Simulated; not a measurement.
**Li⁺ in [He]: an all-electron calculation**

Aim: the levels, the sizes of the orbitals and the parts of the energy of the lithium ion Li+.

Method: scalar-relativistic Kohn-Sham, BLYP, spin-polarised, spherical densities, finite nucleus. Code: a radial shooting solver on a logarithmic mesh, Libxc functionals.

**1. The atom as given**

- element: lithium (Z = 3)
- charge: +1
- electrons: 2
- configuration: [He]
- nuclear rms radius: 2.444 fm

The outer shells:

Li⁺
```
1s [↑↓]
```

In the logs a row gives level, spin channel, occupation and eigenvalue; Etot, Ekin, Encl (electron-nucleus), Eh (Hartree) and Exc are energies, all in hartree; err is the last residual, it the number of iterations.

**2. The calculation**

Input:

```text
Z 3
configuration [He]
relativity scalar-relativistic
functional b88,lyp
spin polarised
nucleus finite rms 2.444 fm
c 137.035999084
```

The run is started by

```bash
$ python run_ks.py task.json out
```

The same process makes all the runs of this session.

What it wrote:

```text
1s      1   1.0000          -2.23137399
1s      2   1.0000          -2.23137399
Etot -7.280247734757923
Ekin 7.2407892789559005
Encl -16.11693097842162
Eh 3.281582365665416
Exc -1.68568840095762
err 1.3023514100302695e-09
it 30
```

Residual by iteration: 1.3e+00, 8.8e-01, 2.5e-02, 1.8e-02, 1.1e-04, 1.4e-04, 1.5e-04, 2.1e-05, 3.1e-05, 8.5e-06, 1.1e-05, 5.1e-07, 1.2e-07, 5.5e-08, 2.4e-08, 3.6e-08, 6.3e-08, 2.6e-08, 6.5e-09, 8.0e-09, 2.1e-08, 4.7e-09, 9.2e-09, 2.8e-09, 2.3e-09, 2.8e-09, 2.5e-09, 2.5e-09, 1.3e-09, 1.3e-09.

**3. Orbitals and density**

From the orbitals of this run (lengths in bohr):

```csv
level,occupation,energy (eV),<r>,outermost maximum (interpolated),90 % within,nodes
1s,2,-60.719,0.5788,0.359,1.05,0
```

The radial density on a logarithmic grid:

```csv
r (bohr),4πr²ρ (e/bohr)
0.0197,0.06061
0.0248,0.09342
0.0313,0.1428
0.0398,0.2193
0.0502,0.3274
0.0633,0.4812
0.0805,0.7013
0.102,0.9835
0.128,1.336
0.163,1.759
0.205,2.183
0.259,2.549
0.329,2.768
0.415,2.733
0.524,2.416
0.666,1.844
0.839,1.201
1.06,0.6382
1.35,0.2555
1.70,0.07725
2.14,0.01579
```

Electron localisation function: r (bohr), ELF and a bar.

```
   0.0168  1.00 ##############################
   0.0212  1.00 ##############################
   0.0269  1.00 ##############################
   0.0339  1.00 ##############################
   0.0428  1.00 ##############################
   0.0544  1.00 ##############################
   0.0686  1.00 ##############################
   0.0865  1.00 ##############################
    0.110  1.00 ##############################
    0.139  1.00 ##############################
    0.175  1.00 ##############################
    0.222  1.00 ##############################
    0.281  1.00 ##############################
    0.354  1.00 ##############################
    0.450  1.00 ##############################
    0.567  1.00 ##############################
    0.715  1.00 ##############################
    0.909  1.00 ##############################
     1.15  1.00 ##############################
     1.45  1.00 ##############################
     1.84  1.00 ##############################
     2.32  1.00 ##############################
```

Slater integrals of the outer shells (eV):

```csv
integral,shells,value
F0,"1s, 1s",44.648
```

X-ray form factor f at sin θ/λ (1/Å): 0.05: 1.98, 0.15: 1.86, 0.25: 1.64, 0.4: 1.26, 0.6: 0.81, 1: 0.32, 1.5: 0.11.

**4. What came out**

| quantity | value |
| --- | --- |
| total energy | -7.28025 hartree |
| exchange-correlation share of it | 23.15 % |
| −T/E | 0.9946 |
| highest occupied level | 1s, -60.719 eV |
| most extended occupied level | 1s up, <r> = 0.579 bohr |
| radius at density 0.001 e/bohr³ | 1.86 bohr |
| maxima of the radial density | 1 |
| ionisation energy, NIST | 75.640 (theory) eV |

What this shows: 1 principal shells are occupied and 1 maxima appear in the radial density. The top level binds by 60.719 eV, 80 % of the NIST ionisation energy of 75.640 eV; the potential of a semilocal functional falls off too fast, so its top eigenvalue is too shallow. 

Run time: the run behind this needed 0.1 s (wall time) on one thread (processor not recorded).
